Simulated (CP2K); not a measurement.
# C3H3F3O (SMILES C=COC(F)(F)F): GFN1-xTB

Aim: the energy difference between two shapes of C3H3F3O at GFN1-xTB, from 2 runs. 

Program for the calculation: CP2K 2026.2.

2 further runs of the same task are left out: 2 that didn't finish.

### Step 1. The system as given

The species is C3H3F3O (10 atoms), meant as a singlet with charge 0. SMILES: `C=COC(F)(F)F`. The shape comes from a force field and isn't a relaxed structure. This is one conformer, not always the lowest.

Bond lengths: C1–C2 1.336 Å, C2–O3 1.382 Å, O3–C4 1.323 Å, C4–F5 1.350 Å, C4–F6 1.384 Å, C4–F7 1.381 Å, C1–H8 1.026 Å, C1–H9 1.140 Å, C2–H10 1.091 Å. Some angles: C1–C2–O3 131.2°, C2–O3–C4 121.2°, O3–C4–F5 113.1°, O3–C4–F6 113.9°, O3–C4–F7 110.7°, F5–C4–F6 107.0°, F5–C4–F7 105.6°, F6–C4–F7 105.9°, C1–C2–H10 118.0°, O3–C2–H10 110.8°.

### Step 2. Energy and gradient at GFN1-xTB

The input, molecule.xyz:

```xyz
10

C      0.208000    -1.233600     0.944700
C      1.003800    -0.450600     0.210200
O      0.716900     0.612100    -0.625400
C     -0.521500     1.052600    -0.774600
F     -0.615700     2.085300    -1.638400
F     -1.119800     1.457400     0.406300
F     -1.334200     0.062200    -1.290100
H      0.575900    -1.988000     1.535500
H     -0.908300    -1.008300     0.994400
H      2.078100    -0.640200     0.240400
```

The input, mol.inp:

```
&GLOBAL
   PROJECT mol
   RUN_TYPE ENERGY_FORCE
   PRINT_LEVEL MEDIUM
&END GLOBAL

&FORCE_EVAL
   METHOD QS
   &DFT
      &QS
         METHOD XTB
         EPS_DEFAULT 1.0E-10
         &XTB
            GFN_TYPE 1
            CHECK_ATOMIC_CHARGES F
         &END XTB
      &END QS
      ! cluster boundary conditions
      &POISSON
         PERIODIC NONE
         POISSON_SOLVER ANALYTIC
      &END POISSON
      &SCF
         SCF_GUESS ATOMIC
         EPS_SCF 1.0E-06
         MAX_SCF 150
         ADDED_MOS 4
         &DIAGONALIZATION
            ALGORITHM STANDARD
         &END DIAGONALIZATION
         &MIXING
            METHOD DIRECT_P_MIXING
            ALPHA 0.4
         &END MIXING
         &SMEAR ON
            METHOD FERMI_DIRAC
            ELECTRONIC_TEMPERATURE [K] 300
         &END SMEAR
      &END SCF
      ! extra output
      &PRINT
         &MOMENTS
            PERIODIC F
            REFERENCE COM
            MAX_MOMENT 1
         &END MOMENTS
         &MO ON
            ENERGIES T
            OCCUPATION_NUMBERS T
            NDIGITS 6
            &EACH
               QS_SCF 0
            &END EACH
            ADD_LAST NUMERIC
         &END MO
         &HIRSHFELD OFF
         &END HIRSHFELD
      &END PRINT
   &END DFT
   &SUBSYS
      ! vacuum box
      &CELL
         ABC 11.4 12.1 11.2
         PERIODIC NONE
      &END CELL
      &TOPOLOGY
         COORD_FILE_NAME molecule.xyz
         COORD_FILE_FORMAT XYZ
         &CENTER_COORDINATES
         &END CENTER_COORDINATES
      &END TOPOLOGY
   &END SUBSYS
   ! extra output
   &PRINT
      &FORCES ON
      &END FORCES
   &END PRINT
&END FORCE_EVAL
```

Started as:

```bash
OMP_NUM_THREADS=1 cp2k.psmp -i mol.inp > mol.out 2>&1
```

Output:

```text
CP2K| version string:                                       CP2K version 2026.2
[...]
 GLOBAL| Method name                                                        CP2K
[...]
 GLOBAL| Run type                                                   ENERGY_FORCE
[...]
                             - Atoms:                                         10
[...]
                             - Spherical basis functions:                     34
[...]
 Number of electrons:                                                         42
[...]
     1 P_Mix/Diag. 0.40E+00    0.0     1.59217856       -27.5445915047 -2.75E+01
[...]
    16 DIIS/Diag.  0.44E-06    0.0     0.00000050       -28.0657446464 -1.01E-12
  *** SCF run converged in    16 steps ***
[...]
  Fermi energy:                                                -0.30339817613546
[...]
 TB_DIPOLE| Moment [Debye]          1.68798991      -1.73256314       1.31308026
 TB_DIPOLE| Derivative [a.u.]       0.00000000       0.00000000       0.00000000
[...]
 ENERGY| Total FORCE_EVAL ( QS ) energy [hartree]            -28.065744646351103
 FORCES| Atomic forces [hartree/bohr]
 FORCES|   Atom     x               y               z               |f|
 FORCES|      1 -4.49654588E-02  5.94660586E-02 -3.48456936E-02   8.22941491E-02
 FORCES|      2  5.00358174E-03 -2.28429783E-02  1.81071379E-02   2.95754278E-02
 FORCES|      3 -1.12256339E-03  6.90423295E-03  2.70819933E-03   7.50086160E-03
 FORCES|      4 -3.27468105E-02 -1.08385497E-03 -3.38890820E-03   3.29395361E-02
 FORCES|      5  8.37405973E-03 -1.55682112E-02  1.61324820E-02   2.39322179E-02
 FORCES|      6  1.29080117E-02 -8.22598530E-03 -2.27747982E-02   2.74403905E-02
 FORCES|      7  8.62656791E-03  1.55853895E-02  1.03166477E-02   2.05853166E-02
 FORCES|      8  1.48892096E-02 -2.83325005E-02  2.12267974E-02   3.84056776E-02
 FORCES|      9  3.02664040E-02 -1.04361878E-02 -1.53346339E-03   3.20518445E-02
 FORCES|     10 -1.23300201E-03  4.53403700E-03 -5.94840098E-03   7.58032056E-03
 FORCES| Sum    -9.41087486E-17 -1.56125113E-16 -1.04083409E-17
 FORCES| Total atomic force                                       1.82592007E-16
[...]
```

Run time: 1.7 s. Hardware: 1 thread of Intel Xeon Platinum 8259CL at 2.50GHz (Skylake/Cascade Lake), shared host; peak memory 0.19 GiB.

### Step 3. The distorted shape, same level

The input, molecule.xyz:

```xyz
10

C      0.177940    -1.244965     1.057487
C      0.975882    -0.380418     0.285300
O      0.634225     0.616009    -0.609173
C     -0.597745     1.123215    -0.782056
F     -0.701876     2.087893    -1.602099
F     -1.163790     1.534997     0.440693
F     -1.377917     0.105074    -1.256140
H      0.594877    -2.004742     1.506091
H     -0.868261    -1.046373     0.985952
H      2.041641    -0.525690     0.274251
```

The input, calc.inp:

```
&GLOBAL
  PROJECT calc
  RUN_TYPE ENERGY_FORCE
  PRINT_LEVEL MEDIUM
&END

&FORCE_EVAL
  METHOD Quickstep
  &DFT
    CHARGE 0
    MULTIPLICITY 1
    &QS
      METHOD XTB
      EPS_DEFAULT 1.0E-10
      &XTB
        GFN_TYPE 1
        CHECK_ATOMIC_CHARGES F
      &END
    &END
    &POISSON
      PERIODIC NONE
      POISSON_SOLVER ANALYTIC
    &END
    &SCF
      SCF_GUESS ATOMIC
      EPS_SCF 1.0E-06
      MAX_SCF 150
      ADDED_MOS 4
      &DIAGONALIZATION
        ALGORITHM STANDARD
      &END
      &MIXING
        METHOD DIRECT_P_MIXING
        ALPHA 0.4
      &END
      &SMEAR ON
        METHOD FERMI_DIRAC
        ELECTRONIC_TEMPERATURE [K] 300
      &END
    &END
    # extra output
    &PRINT
      &MOMENTS
        PERIODIC F
        REFERENCE COM
        MAX_MOMENT 1
      &END
      &MO ON
        ENERGIES T
        OCCUPATION_NUMBERS T
        NDIGITS 6
        &EACH
          QS_SCF 0
        &END
        ADD_LAST NUMERIC
      &END
      &HIRSHFELD OFF
      &END
    &END
  &END
  # atoms, cell and kinds
  &SUBSYS
    # vacuum box
    &CELL
      ABC [angstrom] 11.4 12.1 11.1
      PERIODIC NONE
    &END
    &TOPOLOGY
      COORD_FILE_NAME molecule.xyz
      COORD_FILE_FORMAT XYZ
      &CENTER_COORDINATES
      &END
    &END
  &END
  # extra output
  &PRINT
    &FORCES ON
    &END
  &END
&END
```

Started as:

```bash
OMP_NUM_THREADS=1 cp2k.psmp calc.inp > calc.out
```

Output:

```text
CP2K| version string:                                       CP2K version 2026.2
[...]
 GLOBAL| Method name                                                        CP2K
[...]
 GLOBAL| Run type                                                   ENERGY_FORCE
[...]
                             - Atoms:                                         10
[...]
                             - Spherical basis functions:                     34
[...]
 Number of electrons:                                                         42
[...]
     1 P_Mix/Diag. 0.40E+00    0.0     1.55615972       -27.5387484137 -2.75E+01
[...]
    16 DIIS/Diag.  0.42E-06    0.0     0.00000077       -28.0479941509 -1.85E-12
  *** SCF run converged in    16 steps ***
[...]
  Fermi energy:                                                -0.31650141619235
[...]
 TB_DIPOLE| Moment [Debye]          1.61797186      -1.29160566       0.86943059
 TB_DIPOLE| Derivative [a.u.]       0.00000000       0.00000000       0.00000000
[...]
 ENERGY| Total FORCE_EVAL ( QS ) energy [hartree]            -28.047994150896841
 FORCES| Atomic forces [hartree/bohr]
 FORCES|   Atom     x               y               z               |f|
 FORCES|      1  5.20458935E-03  1.33423216E-01 -1.01571273E-01   1.67766402E-01
 FORCES|      2 -3.82498371E-02 -5.43194422E-02  3.96753996E-02   7.73808062E-02
 FORCES|      3  3.66514182E-03  1.88548183E-02  4.55243646E-03   1.97398611E-02
 FORCES|      4 -1.79861540E-02 -4.75629400E-02  4.35532799E-02   6.69523950E-02
 FORCES|      5  9.22873188E-03  2.42488354E-02 -1.66505235E-02   3.08288086E-02
 FORCES|      6  1.17925988E-02 -1.03594457E-02 -2.79259822E-02   3.20350431E-02
 FORCES|      7 -6.50941979E-03  9.63779805E-03  6.75351619E-03   1.34487798E-02
 FORCES|      8  3.61171512E-02 -6.90922544E-02  4.74717826E-02   9.12784661E-02
 FORCES|      9 -1.05547862E-02 -6.77170913E-03  6.21063396E-03   1.39939819E-02
 FORCES|     10  7.29198409E-03  1.94112393E-03 -2.06927048E-03   7.82450474E-03
 FORCES| Sum    -4.68375339E-17 -1.43114687E-16  7.50267903E-17
 FORCES| Total atomic force                                       1.68239673E-16
[...]
```

Run time: 1.3 s. Hardware: 1 thread of Intel Xeon Platinum 8259CL at 2.50GHz (Skylake/Cascade Lake), shared host; peak memory 0.19 GiB.

### Step 4. Outcome

Level: GFN1-xTB.

| quantity | value |
| --- | --- |
| first shape: total energy | -28.06574 Eh |
| first shape: dipole moment (from atomic charges alone) | 2.75 D |
| first shape: HOMO energy | -12.67 eV |
| first shape: LUMO energy | -7.38 eV |
| first shape: HOMO–LUMO gap | 5.29 eV |
| first shape: dispersion energy | -7.28 kJ/mol |
| first shape: largest force on an atom | 4.232 eV/Å |
| distorted shape: total energy | -28.04799 Eh |
| distorted shape: dipole moment (from atomic charges alone) | 2.25 D |
| distorted shape: HOMO energy | -12.26 eV |
| distorted shape: LUMO energy | -7.73 eV |
| distorted shape: HOMO–LUMO gap | 4.52 eV |
| distorted shape: dispersion energy | -7.25 kJ/mol |
| distorted shape: largest force on an atom | 8.627 eV/Å |
| energy change with the atoms displaced | 0.483 eV |

In words: With the atoms displaced the energy rises by 0.48 eV (11.1 kcal/mol). The first shape isn't relaxed at this level, so the change isn't measured from a minimum. The largest force (first shape) is 4.23 eV/Å: the shape isn't a stationary point for this species at this level. The dipole (first shape) comes from point charges on the atoms alone, without atomic dipoles, so it is partial. The dipole (distorted shape) comes from point charges on the atoms alone, without atomic dipoles, so it is partial.
